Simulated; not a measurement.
# ThSi2 (I4_1/amd): Hubbard U from linear response, part 2 of 4

What U does linear response give for ThSi2 (I4_1/amd), and how much does it depend on the protocol?

DFT with U by linear response, scalar-relativistic, plane waves, PAW. Earlier steps stand in the parts before.

**3. PBE, self-consistent, started from U = 0, 2×2×2 q-mesh, all-electron orthogonalised atomic projectors**

input.yaml

```yaml
crystal:
  lattice:
    - [-2.0594587958, 2.0594587958, 7.1976734339]
    - [2.0594587958, -2.0594587958, 7.1976734339]
    - [2.0594587958, 2.0594587958, -7.1976734339]
  atoms:
    - { symbol: Th, position: [0.0, 0.0, 0.0] }
    - { symbol: Th, position: [0.75, 0.25, 0.5] }
    - { symbol: Si, position: [0.4168105374, 0.4168105374, 0.0] }
    - { symbol: Si, position: [0.1668105374, 0.6668105374, 0.5] }
    - { symbol: Si, position: [0.3331894626, 0.8331894626, 0.5] }
    - { symbol: Si, position: [0.5831894626, 0.5831894626, 0.0] }
basis:
  ecutwfc: 420
  ecutrho_ratio: 4
kpoints:
  mp_grid: { grid: [8, 8, 8] }
hamiltonian:
  xc: pbe
  hubbard:
    sites: [{ species: Th, l: f, u_eff: self-consistent }]
    lr: { qmesh: [2, 2, 2], max_cycles: 8 }
scf:
  occupations: { method: gaussian, width: 0.05 }
output:
  forces: true
  stress: true
  eigenvalues: true
  populations: true
  hubbard: { sites: [{ species: Th, l: f }] }
  dos: { projected: true, de: 0.02 }
  write_density: true
  write_potential: true
  elf: true
  volumetric_format: npy
```

Started as:

```
$ dft run input.yaml --threads 8 --pin off --max-ram 12288MiB --backend cpu --events-out ev --progress --plain --runs-dir out
```

The log of the run:

```text
Warning: output.stress: scf.convergence.dr2_threshold = 1e-7 eV (the SCF's general default) is looser than the 6e-10 eV advised for a printed stress (1e-10 eV for each atom of the cell: 6). What an SCF threshold leaves in a stress goes as its square root, and in the free energy as the threshold itself, and one threshold admits the most on a small cell: of the crystals measured, under no hybrid functional and no lock of the moments, on runs that ended without the residual-converged pass, on stresses that held no estimate of that error, the worst erred by over 100 MPa in a component at 1e-7 eV an atom and by under 5 at 1e-10. Set scf.convergence.dr2_threshold to 6e-10 eV or tighter. The threshold is an SCF's pass mark: one that does not reach it within its budget of iterations ends unconverged, or closes short of it on a stop that the run arms, and scf.convergence.dr2_threshold's page says what that costs each kind of run
Warning: RAYON_NUM_THREADS=8 ignored (pool sized by the plan → 8); use --threads N
basis.fft_grid_basis auto: the FFT boxes are laid along the combinations [[1, -1, 0], [0, 1, 0], [1, 0, 1]] of the cell's own vectors, 5.825, 7.765 and 4.119 Å long. The dense box has 40×54×30 points. Along the cell's own vectors, as sized, it would have 54×54×54, 2.43 times as many. Of the 16 symmetry operations that the crystal satisfies within crystal.symmetry.tolerance (time reversal apart; of a slab, those that keep its plane) the dense box along the cell's own vectors carries 16, and the one as laid loses 14 of those. basis.fft_grid_basis: typed keeps the cell's own vectors: state it where this run's energies or levels are differenced outside the engine with another run's, or held beside a run that keeps those vectors. Those combinations have planes normal to reciprocal vector 3, as the cell's own vectors have. Each planar average written beside output.write_density, output.write_potential has a row for each plane of the box: 30. The volumetric files lie along those combinations, not along the cell's own vectors: a cube or XSF file states them, and fields.json those of NumPy files.
Th: projections on atomic orbitals take those of the free atom [Xe 4f14 5d10] 5f0 6s2 6p6 6d2 7s2, of charge +0.00 (hamiltonian.pseudopotentials.projection_atoms); the dataset's partial waves leave at most 9.8e-5 of an orbital's norm unspanned inside its sphere
Si: projections on atomic orbitals take those of the free atom [Ne] 3s2 3p2, of charge +0.00 (hamiltonian.pseudopotentials.projection_atoms); the dataset's partial waves leave at most 6.1e-8 of an orbital's norm unspanned inside its sphere
Engine: dft, aarch64-unknown-linux-gnu
Pseudopotentials: kind: paw
Pseudopotential: Th, paw, valence charge 12, recommended cutoff 420 eV (normal), Th.paw
Pseudopotential: Si, paw, valence charge 4, recommended cutoff 420 eV (normal), Si.paw
Functional definition: PBE
  parameter kappa = 0.804
  parameter beta = 0.06672455060314922
  exchange = pbe_x(kappa = kappa, mu = beta*pi^2/3)
  correlation = pbe_c(beta = beta)
davidson cushion auto → on  (block headroom 6 < Hubbard manifold empty extent 14; pin scf.eigensolver.cushion to override)
LR-U cycle 1: input U_eff = [0.000, 0.000] eV
Crystal: 6 atoms, lattice volume = 122.112 Å³
Basis set: ecut = 420 eV, 2365 PW (Γ), FFT grids on a1−a2, a2, a1+a3, exchange–correlation on 80×108×60 points (8 copies of the dense FFT grid, shifted against one another)
Bands: 26, of which v1, the nominal top of the filled ones, is band 20 counted from 1 (19 counted from 0)
Symmetry: 16 space group operations
Space group: I41/amd (ITA 141), of the structure as read, at distance tolerance 5.0e-5 Å
k-points: 59 of 512
Non-local potential: Th, projectors of the file, l = 0: 3, l = 1: 2, l = 2: 2, l = 3: 3
Non-local potential: Si, projectors of the file, l = 0: 2, l = 1: 2, l = 2: 2
PAW form: soft (Blöchl's): semilocal exchange-correlation on the pseudo side does not see the compensation charge
PAW one-centre angular grid: Th, 590 points (default); XC on 64 Gauss nodes
PAW one-centre angular grid: Si, 110 points (default); XC on 64 Gauss nodes
Initial density: superposition of atomic densities (chi_scale 0.1, normalization cell, long waves of neutral atoms under a Hubbard term (reshape's long-wave potential 0.00 eV rms, cloud 3.17 Å wide))
Initial wavefunctions: pseudopotential atomic-orbital guess
Functional: x = pbe(κ = 0.804, μ = 0.2195149727645171), c = pbe(β = 0.06672455060314922)
iter 1 solved again at ethr=1.78e-3 eV; its pass at ethr=1.00e-1 eV (dr2=7.11e-1 eV) is discarded
SCF iter   1: F=—  HF=-29014.416637 eV  |F-HF|=—  |Δ(HF+E_count)|=         —  Δρ=2.26e-2  dr2=7.19e-1  ethr=1.78e-3  ⟨swp⟩=5.0  Hψ=10827  notcnv=0
preconditioner: auto → Kerker (q_TF=auto, 2.265 Å⁻¹)  [metal: Δε(μ)=0.005 eV  Ē_g=10.129 eV  σ=0.050 eV  W_gap=0.06  n_scr=24 (ndim 8)  ℏωp=20.2 eV  f_vac=0.000  D(μ)=4.12/eV (n_scr^D=32)]
SCF iter   2: F=—  HF=-29014.288722 eV  |F-HF|=—  |Δ(HF+E_count)|=   1.28e-1  Δρ=1.42e-2  dr2=2.93e-1  ethr=1.78e-3  ⟨swp⟩=2.1  Hψ=3427  notcnv=0  defer=4
SCF iter   3: F=—  HF=-29014.255717 eV  |F-HF|=—  |Δ(HF+E_count)|=   3.30e-2  Δρ=4.55e-3  dr2=5.96e-2  ethr=7.32e-4  ⟨swp⟩=6.5  Hψ=5687  notcnv=0  defer=21
SCF iter   4: F=—  HF=-29014.242212 eV  |F-HF|=—  |Δ(HF+E_count)|=   1.35e-2  Δρ=1.78e-3  dr2=7.96e-3  ethr=1.49e-4  ⟨swp⟩=5.2  Hψ=4587  notcnv=0  defer=9
iter 5 solved again at ethr=1.03e-7 eV; its pass at ethr=1.99e-5 eV (dr2=4.10e-5 eV) is discarded
SCF iter   5: F=—  HF=-29014.241513 eV  |F-HF|=—  |Δ(HF+E_count)|=   6.99e-4  Δρ=1.83e-4  dr2=3.28e-5  ethr=1.03e-7  ⟨swp⟩=5.5  Hψ=11137  notcnv=0
eigensolver tolerance schedule: the retry pair's looser diagonalisation over-reported the residual by 0.25 of it (diagonalisation noise at 0.25 of the residual, at the tolerance the schedule requests for it); recorded, not acted on — ethr = c·dr2/N_el stays at c = 1.0e-1
SCF iter   6: F=—  HF=-29014.241521 eV  |F-HF|=—  |Δ(HF+E_count)|=   7.46e-6  Δρ=6.22e-5  dr2=8.01e-6  ethr=8.21e-8  ⟨swp⟩=2.0  Hψ=3093  notcnv=0
SCF iter   7: F=—  HF=-29014.241520 eV  |F-HF|=—  |Δ(HF+E_count)|=   9.88e-7  Δρ=1.15e-5  dr2=3.44e-7  ethr=2.00e-8  ⟨swp⟩=5.0  Hψ=3562  notcnv=0
SCF iter   8: F=—  HF=-29014.241520 eV  |F-HF|=—  |Δ(HF+E_count)|=   1.87e-7  Δρ=3.94e-6  dr2=2.07e-8  ethr=8.59e-10  ⟨swp⟩=5.5  Hψ=5687  notcnv=0
[... 4 lines left out ...]
SCF 1 converged in 12 iterations: F = -29014.241520 eV  dr2 = 3.06e-12
NSCF: frozen V_eff on 59 k-points
NSCF: frozen V_eff on 300 k-points
DFPT response loops at q = (0, -0.5, 0) (fractional): preconditioner auto → Kerker (q_TF=auto, 2.265 Å⁻¹) (partly filled bands, converged f_vac=0.000); β = 1.00, the filter's whole step (`scf.mixing.beta` (0.50) is not read by the response loops under this deck's `scf.mixing.preconditioner`; to damp them name `kerker` or `kerker_dos`, under which they read `scf.mixing.beta`, and type it under 1.00, their step now; both keys bind the ground state too); Broyden in place of MSR1
NSCF: frozen V_eff on 190 k-points
DFPT response loops at q = (0, 0, -0.5) (fractional): mixed as the last ones told, above
NSCF: frozen V_eff on 59 k-points
DFPT response loops at q = (0, 0, 0) (fractional): mixed as the last ones told, above
NSCF: frozen V_eff on 118 k-points
DFPT response loops at q = (-0.5, -0.5, -0.5) (fractional): mixed as the last ones told, above
LR-U cycle 1: largest |computed − input| of the U and V asked for = 2.2351 eV
LR-U cycle 2: input U_eff = [2.235, 2.235] eV
Initial density: handed on by an earlier stage of this run
Initial wavefunctions: pseudopotential atomic-orbital guess (no wavefunctions were taken with the density)
[... 2 lines left out ...]
preconditioner: auto → Kerker (q_TF=auto, 2.265 Å⁻¹)  [metal: Δε(μ)=0.005 eV  Ē_g=10.477 eV  σ=0.050 eV  W_gap=0.05  n_scr=24 (ndim 8)  ℏωp=20.2 eV  f_vac=0.000  D(μ)=4.61/eV (n_scr^D=32)]
[... 4 lines left out ...]
eigensolver tolerance schedule: the retry pair's looser diagonalisation over-reported the residual by 0.52 of it (diagonalisation noise at 0.56 of the residual, at the tolerance the schedule requests for it); recorded, not acted on — ethr = c·dr2/N_el stays at c = 1.0e-1
[... 7 lines left out ...]
SCF 2 converged in 11 iterations: F = -29013.011710 eV  dr2 = 3.81e-12
NSCF: frozen V_eff on 59 k-points
NSCF: frozen V_eff on 300 k-points
DFPT response loops at q = (0, -0.5, 0) (fractional): mixed as the last ones told, above
NSCF: frozen V_eff on 190 k-points
DFPT response loops at q = (0, 0, -0.5) (fractional): mixed as the last ones told, above
NSCF: frozen V_eff on 59 k-points
DFPT response loops at q = (0, 0, 0) (fractional): mixed as the last ones told, above
NSCF: frozen V_eff on 118 k-points
DFPT response loops at q = (-0.5, -0.5, -0.5) (fractional): mixed as the last ones told, above
LR-U cycle 2: largest |computed − input| of the U and V asked for = 0.2463 eV
LR-U cycle 3: input U_eff = [1.989, 1.989] eV
[... 2 lines left out ...]
preconditioner: auto → Kerker (q_TF=auto, 2.265 Å⁻¹)  [metal: Δε(μ)=0.021 eV  Ē_g=10.383 eV  σ=0.050 eV  W_gap=0.24  n_scr=24 (ndim 8)  ℏωp=20.2 eV  f_vac=0.000  D(μ)=5.19/eV (n_scr^D=42)]
[... 4 lines left out ...]
eigensolver tolerance schedule: the retry pair's looser diagonalisation over-reported the residual by 0.53 of it (diagonalisation noise at 0.58 of the residual, at the tolerance the schedule requests for it); recorded, not acted on — ethr = c·dr2/N_el stays at c = 1.0e-1
[... 5 lines left out ...]
SCF 3 converged in 9 iterations: F = -29013.130477 eV  dr2 = 3.61e-12
NSCF: frozen V_eff on 59 k-points
NSCF: frozen V_eff on 300 k-points
DFPT response loops at q = (0, -0.5, 0) (fractional): mixed as the last ones told, above
NSCF: frozen V_eff on 190 k-points
DFPT response loops at q = (0, 0, -0.5) (fractional): mixed as the last ones told, above
NSCF: frozen V_eff on 59 k-points
DFPT response loops at q = (0, 0, 0) (fractional): mixed as the last ones told, above
NSCF: frozen V_eff on 118 k-points
DFPT response loops at q = (-0.5, -0.5, -0.5) (fractional): mixed as the last ones told, above
LR-U cycle 3: largest |computed − input| of the U and V asked for = 0.0307 eV
LR-U cycle 4: input U_eff = [2.020, 2.020] eV
[... 2 lines left out ...]
preconditioner: auto → Kerker (q_TF=auto, 2.265 Å⁻¹)  [metal: Δε(μ)=0.025 eV  Ē_g=10.395 eV  σ=0.050 eV  W_gap=0.27  n_scr=24 (ndim 8)  ℏωp=20.2 eV  f_vac=0.000  D(μ)=5.15/eV (n_scr^D=42)]
[... 3 lines left out ...]
eigensolver tolerance schedule: the retry pair's looser diagonalisation over-reported the residual by 0.40 of it (diagonalisation noise at 0.40 of the residual, at the tolerance the schedule requests for it); recorded, not acted on — ethr = c·dr2/N_el stays at c = 1.0e-1
[... 1 line left out ...]
SCF iter   5: F=—  HF=-29013.115434 eV  |F-HF|=—  |Δ(HF+E_count)|=   1.95e-9  Δρ=6.34e-7  dr2=3.27e-10  ethr=5.32e-12  ⟨swp⟩=6.0  Hψ=4922  notcnv=0
SCF iter   6: F=-29013.115434 eV  HF=-29013.115434 eV  |F-HF|=3.64e-12  |Δ(HF+E_count)|=  7.28e-12  Δρ=9.17e-8  dr2=9.75e-12  ethr=1.00e-12  ⟨swp⟩=2.8  Hψ=3188  notcnv=0
SCF 4 converged in 6 iterations: F = -29013.115434 eV  dr2 = 9.75e-12
NSCF: frozen V_eff on 59 k-points
NSCF: frozen V_eff on 300 k-points
DFPT response loops at q = (0, -0.5, 0) (fractional): mixed as the last ones told, above
NSCF: frozen V_eff on 190 k-points
DFPT response loops at q = (0, 0, -0.5) (fractional): mixed as the last ones told, above
NSCF: frozen V_eff on 59 k-points
DFPT response loops at q = (0, 0, 0) (fractional): mixed as the last ones told, above
NSCF: frozen V_eff on 118 k-points
DFPT response loops at q = (-0.5, -0.5, -0.5) (fractional): mixed as the last ones told, above
LR-U cycle 4: largest |computed − input| of the U and V asked for = 0.0038 eV
LR-U result after 4 cycle(s), on the 2×2×2 q mesh at shift [0, 0, 0]:
  orbit [0, 1]: n₀ = 0.5081, χ₀ = -0.2593 eV⁻¹, χ = -0.1700 eV⁻¹, U = 2.016 eV (written back: yes)
  q = [0.0000, 0.0000, 0.0000], weight 0.1250: sites [0] shifted on 59 pairs of k-points with 26 bands, 4 passes, the loops' stops and last bands leave some 7.3e-5 eV⁻¹ in χ
  q = [0.0000, 0.0000, -0.5000], weight 0.2500: sites [0] shifted on 95 pairs of k-points with 26 bands, 4 passes, the loops' stops and last bands leave some 8.5e-5 eV⁻¹ in χ
  q = [0.0000, -0.5000, 0.0000], weight 0.5000: sites [0] shifted on 150 pairs of k-points with 26 bands, 4 passes, the loops' stops and last bands leave some 8.9e-5 eV⁻¹ in χ
  q = [-0.5000, -0.5000, -0.5000], weight 0.1250: sites [0] shifted on 59 pairs of k-points with 26 bands, 4 passes, the loops' stops and last bands leave some 9.0e-5 eV⁻¹ in χ
iter 1 solved again at ethr=3.01e-3 eV; its pass at ethr=3.10e-3 eV (dr2=1.20e0 eV) is discarded
SCF iter   1: F=—  HF=-29013.471236 eV  |F-HF|=—  |Δ(HF+E_count)|=         —  Δρ=2.62e-2  dr2=1.21e0  ethr=3.01e-3  ⟨swp⟩=1.0  Hψ=10513  notcnv=0
preconditioner: auto → Kerker (q_TF=auto, 2.265 Å⁻¹)  [metal: Δε(μ)=0.011 eV  Ē_g=10.499 eV  σ=0.050 eV  W_gap=0.13  n_scr=24 (ndim 8)  ℏωp=20.2 eV  f_vac=0.000  D(μ)=3.93/eV (n_scr^D=32)]
SCF iter   2: F=—  HF=-29013.228816 eV  |F-HF|=—  |Δ(HF+E_count)|=   2.42e-1  Δρ=1.55e-2  dr2=3.75e-1  ethr=3.01e-3  ⟨swp⟩=3.3  Hψ=2386  notcnv=0
SCF iter   3: F=—  HF=-29013.117073 eV  |F-HF|=—  |Δ(HF+E_count)|=   1.12e-1  Δρ=2.28e-3  dr2=5.17e-3  ethr=9.37e-4  ⟨swp⟩=4.9  Hψ=3560  notcnv=0  defer=1
SCF iter   4: F=—  HF=-29013.117291 eV  |F-HF|=—  |Δ(HF+E_count)|=   2.18e-4  Δρ=3.59e-4  dr2=1.37e-4  ethr=1.29e-5  ⟨swp⟩=2.9  Hψ=2816  notcnv=0  defer=3
SCF iter   5: F=—  HF=-29013.117274 eV  |F-HF|=—  |Δ(HF+E_count)|=   1.70e-5  Δρ=5.11e-5  dr2=5.61e-6  ethr=3.42e-7  ⟨swp⟩=2.8  Hψ=2738  notcnv=0  defer=3
SCF iter   6: F=—  HF=-29013.117278 eV  |F-HF|=—  |Δ(HF+E_count)|=   4.01e-6  Δρ=1.15e-5  dr2=2.21e-7  ethr=1.40e-8  ⟨swp⟩=2.5  Hψ=2505  notcnv=0  defer=3
SCF iter   7: F=-29013.117278 eV  HF=-29013.117278 eV  |F-HF|=2.68e-9  |Δ(HF+E_count)|=   2.28e-9  Δρ=2.16e-6  dr2=8.76e-9  ethr=2.50e-10  ⟨swp⟩=13.5  Hψ=12810  notcnv=0
SCF 5 converged in 7 iterations: F = -29013.117278 eV  dr2 = 8.76e-9
SCF converged after 7 iterations
Free energy (F): -29013.117278 eV
Harris-Foulkes:  -29013.117278 eV  (|F-HF|=2.68e-9)
Internal energy: -29013.110832 eV  (E = F + TS)
E sigma→0 (E₀):  -29013.114055 eV
Entropy (-TS):   -0.006445 eV (-1.074 meV/atom)
Fermi energy:    13.490332 eV
--- Per-component energies (eV) ---
  E_band       = 53.368547
  E_kinetic    = 618.744336
  E_local      = -705.177642  (includes V_loc(G=0)·N_el)
  E_nonlocal   = 415.958508
  E_hartree    = 186.292676
  E_xc         = -1004.084516
  E_vxc        = -549.613450  (∫ρ·V_xc dr)
  E_hubbard    = 0.984745  (on-site DFT+U / exact-exchange correction)
  E_vhub       = 0.944781  (the Hubbard potential's part of the band-sum identity)
  E_paw        = -26145.951553  (= ΣΔE_a)
  E_vpaw       = -100.073265  (= ΣTr[D̂ρ^β])
  E_aug_tail   = 0.000024  (compensation charges beyond the density's cutoff)
  E_ewald      = -2379.877410
  E_smearing   = -0.006445  (= −TS)
  E_closure    = 0.000000  (closes the sum)
  Σ components = -29013.117278   (vs F -29013.117278, Δ=0.00e0)
--- Forces (eV/Å), atoms counted from 1 ---
  atom   1  Th     0.00000000     0.00000000     0.00000000
  atom   2  Th     0.00000000     0.00000000     0.00000000
  atom   3  Si     0.00000000     0.00000000    -0.05004051
  atom   4  Si     0.00000000    -0.00000000    -0.05004051
  atom   5  Si     0.00000000     0.00000000     0.05004051
  atom   6  Si    -0.00000000     0.00000000     0.05004051
  max |Σ_I F_I| component: 6.07e-18 eV/Å
--- Stress (GPa, compression-positive) ---
        2.397391      -0.000000       0.000000
       -0.000000       2.397391       0.000000
       -0.000000      -0.000000       2.548516
  P = ⅓ Tr σ = 2.4478 GPa (24.478 kbar)
--- Band table (eV; the first three rows and the last of 59) ---
  k-point 0: bands = ["-26.4589", "-26.4340", "-4.9171", "-4.2723", "-4.2723", "-4.2573", "-4.2573", "-4.2008", "1.5463", "4.4142", "4.7035", "9.7886", "9.7886", "9.8179", "10.3016", "10.8547", "10.8547", "11.7826", "12.2010", "12.4881", "13.4601", "14.2143", "14.2143", "14.3584", "14.3584", "14.6587"]
  k-point 1: bands = ["-26.4538", "-26.4307", "-4.8593", "-4.3772", "-4.3609", "-4.3496", "-4.3212", "-4.1822", "1.9587", "4.3706", "5.0026", "8.7248", "8.9108", "9.7546", "10.1255", "11.0726", "11.5884", "12.1115", "12.3511", "12.3561", "12.9308", "13.7984", "13.9707", "14.7097", "14.7221", "15.1209"]
  k-point 2: bands = ["-26.4411", "-26.4234", "-4.7252", "-4.5823", "-4.5252", "-4.5003", "-4.4582", "-4.1916", "2.8073", "4.4215", "5.0015", "8.0464", "8.1583", "8.7894", "9.7651", "11.1868", "11.3004", "11.8670", "12.5127", "12.6409", "13.2374", "13.7933", "15.3001", "15.3225", "15.5785", "15.6011"]
  k-point 58: bands = ["-26.4465", "-26.4465", "-4.5858", "-4.5858", "-4.3302", "-4.3302", "-4.1975", "-4.1975", "2.4832", "2.4832", "7.2432", "7.2432", "9.7501", "9.7501", "10.5902", "10.5902", "10.8296", "10.8296", "13.5348", "13.5348", "14.0554", "14.0554", "14.9214", "14.9214", "15.0172", "15.0172"]
Occupation matrices written to <dir>
--- Löwdin populations: 6 sites ---
  site symbol       q [e]
     0     Th     11.8810
     1     Th     11.8810
     2     Si      3.9752
     3     Si      3.9752
     4     Si      3.9752
     5     Si      3.9752
  spilling = 0.008432 (of n_electrons = 40.000000)
--- Occupation matrices: 2 shells (run DFT+U table (all-electron-ortho-atomic); ε = 7.78e-4) ---
  Th0 f_5F: site group D2d (-42m)
  Th0 f_5F -      Tr n = 0.2542  λ = 0.025 0.025 0.029 0.037 0.042 0.042 0.055  [2× xz2 0.38 E(1.00) | z(x2-y2) 1.00 A1(1.00) | z3 1.00 B2(1.00) | 2× x(x2-3y2) 0.38 E(1.00) | xyz 1.00 A2(1.00)]
  Th1 f_5F: site group D2d (-42m)
  Th1 f_5F -      Tr n = 0.2542  λ = 0.025 0.025 0.029 0.037 0.042 0.042 0.055  [2× xz2 0.38 E(1.00) | z(x2-y2) 1.00 A1(1.00) | z3 1.00 B2(1.00) | 2× x(x2-3y2) 0.38 E(1.00) | xyz 1.00 A2(1.00)]
  Tr n, λ and their labels are of the run-group-symmetrised matrices; stabiliser: 32 of 32 elements of G0×{1,Θ} (closed), max defect 1.6e-16 at τ = 1.7e-4
```

It took 2.9 min on 8 threads of Arm Neoverse V1, shared host; peak memory 1.7 GiB.

Result: volume 20.352 Å³/atom, pressure 2.45 GPa, metallic.

U = χ0⁻¹ − χ⁻¹ is taken from the full response matrices; their on-site elements and the result:

| shell on atoms | occupation in the state that responds | χ0 (1/eV) | χ (1/eV) | U (eV) |
| --- | --- | --- | --- | --- |
| Th 1, 2 | 0.51 | -0.259 | -0.17 | 2.02 |

It took 4 cycles of U.

Counts of states by energy window, in eV from the Fermi level:

```csv
from,to,total,Si 3p,Th 6d,Th 5f,Si 3s
-7,-6,1.30,0.64,0.15,0.03,0.39
-6,-5,0.70,0.38,0.10,0.01,0.15
-5,-4,3.48,2.41,0.57,0.06,0.14
-4,-3,2.54,1.65,0.53,0.05,0.06
-3,-2,4.87,2.46,1.94,0.12,0.09
-2,-1,1.55,0.50,0.76,0.12,0.11
-1,0,3.28,1.01,1.06,0.53,0.43
```

Below -7 eV the file holds 4.0 more states, down to its end at -10 eV.

(Continued in part 3 of 4.)
